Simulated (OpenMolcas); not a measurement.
**C8H10O (SMILES Cc1cc(C)cc(O)c1): a chain of runs**

Wanted: the energy (HF/ANO-RCC-MB), then the energy (CASSCF(2,2)/ANO-RCC-VDZ), then the energy (CASPT2(2,2)/ANO-RCC-VDZ) of C8H10O. 

Program for the calculation: OpenMolcas 26.06.

### Step 1. The molecule

C8H10O: 19 atoms, total charge 0, spin state singlet. SMILES: `Cc1cc(C)cc(O)c1`. The coordinates come from a GFN2-xTB relaxation. This is one conformer, not always the lowest.

Some bond lengths: C1–C2 1.499 Å, C2–C3 1.387 Å, C3–C4 1.389 Å, C4–C5 1.499 Å, C4–C6 1.385 Å, C6–C7 1.389 Å, C7–O8 1.364 Å, C2–C9 1.388 Å, C7–C9 1.388 Å, C1–H10 1.088 Å, C1–H11 1.091 Å, C1–H12 1.087 Å, C3–H13 1.081 Å, C5–H14 1.087 Å, C5–H15 1.091 Å, C5–H16 1.087 Å. Some angles: C1–C2–C3 120.7°, C1–C2–C9 120.3°, C3–C2–C9 119.0°, C2–C3–C4 121.2°, C3–C4–C5 120.5°, C3–C4–C6 119.2°, C5–C4–C6 120.3°, C4–C6–C7 120.3°, C6–C7–O8 118.2°, C6–C7–C9 120.0°.

### Step 2. A single-point energy at HF/ANO-RCC-MB (DKH2) (run 1)

Contents of input.xyz:

```xyz
19

C      2.240930    -1.296400    -0.742240
C      0.977050    -0.687500    -0.213240
C      0.406790     0.412000    -0.837210
C     -0.750640     1.000440    -0.343110
C     -1.367160     2.173080    -1.044220
C     -1.342980     0.475090     0.793440
C     -0.783000    -0.626080     1.429370
O     -1.401050    -1.107890     2.545390
C      0.374100    -1.203190     0.925610
H      2.293790    -2.355890    -0.502200
H      3.105740    -0.805360    -0.294760
H      2.306930    -1.175140    -1.820810
H      0.872000     0.818330    -1.723900
H     -0.608200     2.767230    -1.547780
H     -2.076150     1.824700    -1.795990
H     -1.904870     2.805400    -0.342180
H     -2.242270     0.906440     1.203510
H     -0.909250    -1.864750     2.885240
H      0.808230    -2.060510     1.425080
```

Contents of step1.inp:

```
* C8H10O Hartree-Fock
>>> EXPORT MOLCAS_PRINT=2

&GATEWAY
 Coord = input.xyz
 Basis = ANO-RCC-MB
 Group = NoSym

&SEWARD

&SCF
 PrOrbitals = 1 1
```

The run is started by

```console
$ export MOLCAS_MEM=1860
$ pymolcas step1.inp > step1.log
```

The program printed:

```text
--- Start Module: gateway ---
[...]
--- Stop Module: gateway /rc=_RC_ALL_IS_WELL_ ---
--- Start Module: seward ---
[...]
      Basis functions           55
--- Stop Module: seward /rc=_RC_ALL_IS_WELL_ ---
[...]
--- Start Module: scf ---
[...]
       Convergence after  11 Iterations
[...]
::    Total SCF energy                               -383.3763421752
[...]
      Total spin, S                                     0.0000000000
[...]
      Total electronic charge=   66.000000
      Total            charge=   -0.000000
[...]
      Dipole Moment (debye):
      Origin of the operator (angstrom)=   -0.1941   -0.1137    0.3097
                   X=  1.5107E+00               Y= -6.7017E-01               Z= -7.3429E-01           Total=  1.8085E+00
      Quadrupole Moment (debye*angstrom):
[...]
--- Stop Module: scf /rc=_RC_ALL_IS_WELL_ ---
[...]
```

It took 13 s on 1 thread of Arm Neoverse V2, shared host; peak memory 0.41 GiB.

### Step 3. A single-point energy at CASSCF(2,2)/ANO-RCC-VDZ (DKH2, RICD fitting) (run 2)

input.xyz is that of step 2.

Contents of step2.inp:

```
>>> EXPORT MOLCAS_PRINT=2
&GATEWAY
COORD
input.xyz
BASIS
ANO-RCC-MB
GROUP
NoSym
&SEWARD
&RASSCF
FILEORB
$CurrDir/step1.ScfOrb
SPIN
1
NACTEL
2 0 0
INACTIVE
32
RAS2
2
ORBLISTING
Nothing
>>> COPY $Project.RunFile RUNFIL1
>>> COPY $Project.RasOrb INPORB
&GATEWAY
COORD
input.xyz
BASIS
ANO-RCC-VDZ
GROUP
NoSym
RICD
&SEWARD
>>> COPY $Project.RunFile RUNFIL2
&EXPBAS
&RASSCF
FILEORB
$Project.ExpOrb
SPIN
1
NACTEL
2 0 0
INACTIVE
32
RAS2
2
ORBLISTING
Nothing
ORBAPPEAR
Compact
```

The run is started by

```console
$ export MOLCAS_MEM=1860
$ pymolcas step2.inp > step2.log
```

The program printed:

```text
--- Start Module: gateway ---
[...]
--- Stop Module: gateway /rc=_RC_ALL_IS_WELL_ ---
[...]
      Basis functions           55
[...]
      Number of active orbitals                  2
[...]
      Spin quantum number                      0.0
[...]
      Active orbitals                            2
[...]
      Number of CSFs                             3
[...]
      Number of root(s) required                 1
[...]
      Convergence after 32 iterations
[...]
      printout of CI-coefficients larger than  0.05 for root  1
      energy=    -383.392526
      conf/sym  11     Coeff  Weight
             1  20   0.98752 0.97521
             3  02  -0.15746 0.02479
      Natural orbitals and occupation numbers for root  1
      sym 1:   1.950411   0.049589
      ************************************************************************************************************************
      *                                                    Final results                                                     *
[...]
::    RASSCF root number  1 Total energy:   -383.39252575
[...]
      Basis functions          101
[...]
--- Start Module: expbas ---
[...]
--- Stop Module: expbas /rc=_RC_ALL_IS_WELL_ ---
--- Start Module: rasscf ---
[...]
      Convergence after 19 iterations
[...]
      Natural orbitals and occupation numbers for root  1
      sym 1:   1.957941   0.042059
      ************************************************************************************************************************
      *                                                    Final results                                                     *
[...]
::    RASSCF root number  1 Total energy:   -383.75052578
[...]
      Total electronic charge=   66.000000
      Total            charge=   -0.000000
[...]
      Dipole Moment (debye):
      Origin of the operator (angstrom)=   -0.1941   -0.1137    0.3097
                   X=  1.7030E+00               Y= -6.4203E-01               Z= -9.4212E-01           Total=  2.0494E+00
      Quadrupole Moment (debye*angstrom):
[...]
--- Stop Module: rasscf /rc=_RC_ALL_IS_WELL_ ---
[...]
```

Run time: 21 s. Hardware: 1 thread of Arm Neoverse V2, shared host; peak memory 0.41 GiB.

### Step 4. The energy at CASPT2(2,2)/ANO-RCC-VDZ (DKH2, RICD fitting, ipea shift 0.25 Eh, pt2 variant SS) (run 3)

input.xyz is that of step 3.

Contents of step3.input:

```
&GATEWAY
 COORD = input.xyz
 BASIS = ANO-RCC-VDZ
 GROUP = NoSym
 RICD

&SEWARD

&RASSCF
 FILEORB = $CurrDir/step2.RasOrb
 SPIN = 1
 NACTEL = 2 0 0
 INACTIVE = 32
 RAS2 = 2
 ORBLISTING = Nothing
 ORBAPPEAR = Compact

&CASPT2
 IMAGINARY = 0.2
```

The run is started by

```console
$ export MOLCAS_MEM=1860
$ pymolcas step3.input > step3.log
```

The program printed:

```text
--- Start Module: gateway ---
[...]
--- Stop Module: gateway /rc=_RC_ALL_IS_WELL_ ---
[...]
      Basis functions          101
[...]
--- Start Module: rasscf ---
[...]
      Number of active orbitals                  2
[...]
      Spin quantum number                      0.0
[...]
      Active orbitals                            2
[...]
      Number of CSFs                             3
[...]
      Number of root(s) required                 1
[...]
      Convergence after  4 iterations
[...]
      printout of CI-coefficients larger than  0.05 for root  1
      energy=    -383.750526
      conf/sym  11     Coeff  Weight
             1  20   0.98943 0.97897
             3  02  -0.14502 0.02103
      Natural orbitals and occupation numbers for root  1
      sym 1:   1.957938   0.042062
      ************************************************************************************************************************
      *                                                    Final results                                                     *
[...]
::    RASSCF root number  1 Total energy:   -383.75052579
[...]
      Total electronic charge=   66.000000
      Total            charge=   -0.000000
[...]
      Dipole Moment (debye):
      Origin of the operator (angstrom)=   -0.1941   -0.1137    0.3097
                   X=  1.7030E+00               Y= -6.4201E-01               Z= -9.4214E-01           Total=  2.0494E+00
      Quadrupole Moment (debye*angstrom):
[...]
--- Stop Module: rasscf /rc=_RC_ALL_IS_WELL_ ---
[...]
--- Start Module: caspt2 ---
[...]
      E2 (Variational):          -0.8084995148
      Total energy:            -384.5590253023
[...]
      Reference weight:           0.76124
[...]
::    CASPT2 Root  1     Total energy:   -384.55902530
[...]
--- Stop Module: caspt2 /rc=_RC_ALL_IS_WELL_ ---
[...]
```

It took 6.3 s on 1 thread of Arm Neoverse V2, shared host; peak memory 0.084 GiB.

### Step 5. What came out

| quantity | value |
| --- | --- |
| run 1, HF/ANO-RCC-MB: total energy | -383.37634 Eh |
| run 1, HF/ANO-RCC-MB: dipole moment | 1.81 D |
| run 1, HF/ANO-RCC-MB: HOMO energy | -9.92 eV |
| run 1, HF/ANO-RCC-MB: LUMO energy | 3.66 eV |
| run 1, HF/ANO-RCC-MB: HOMO–LUMO gap | 13.59 eV |
| run 2, CASSCF(2,2)/ANO-RCC-VDZ: total energy | -383.75053 Eh |
| run 2, CASSCF(2,2)/ANO-RCC-VDZ: dipole moment (CASSCF density) | 2.05 D |
| run 3, CASPT2(2,2)/ANO-RCC-VDZ: total energy | -384.55903 Eh |
| run 3, CASPT2(2,2)/ANO-RCC-VDZ: dipole moment (CASSCF density) | 2.05 D |
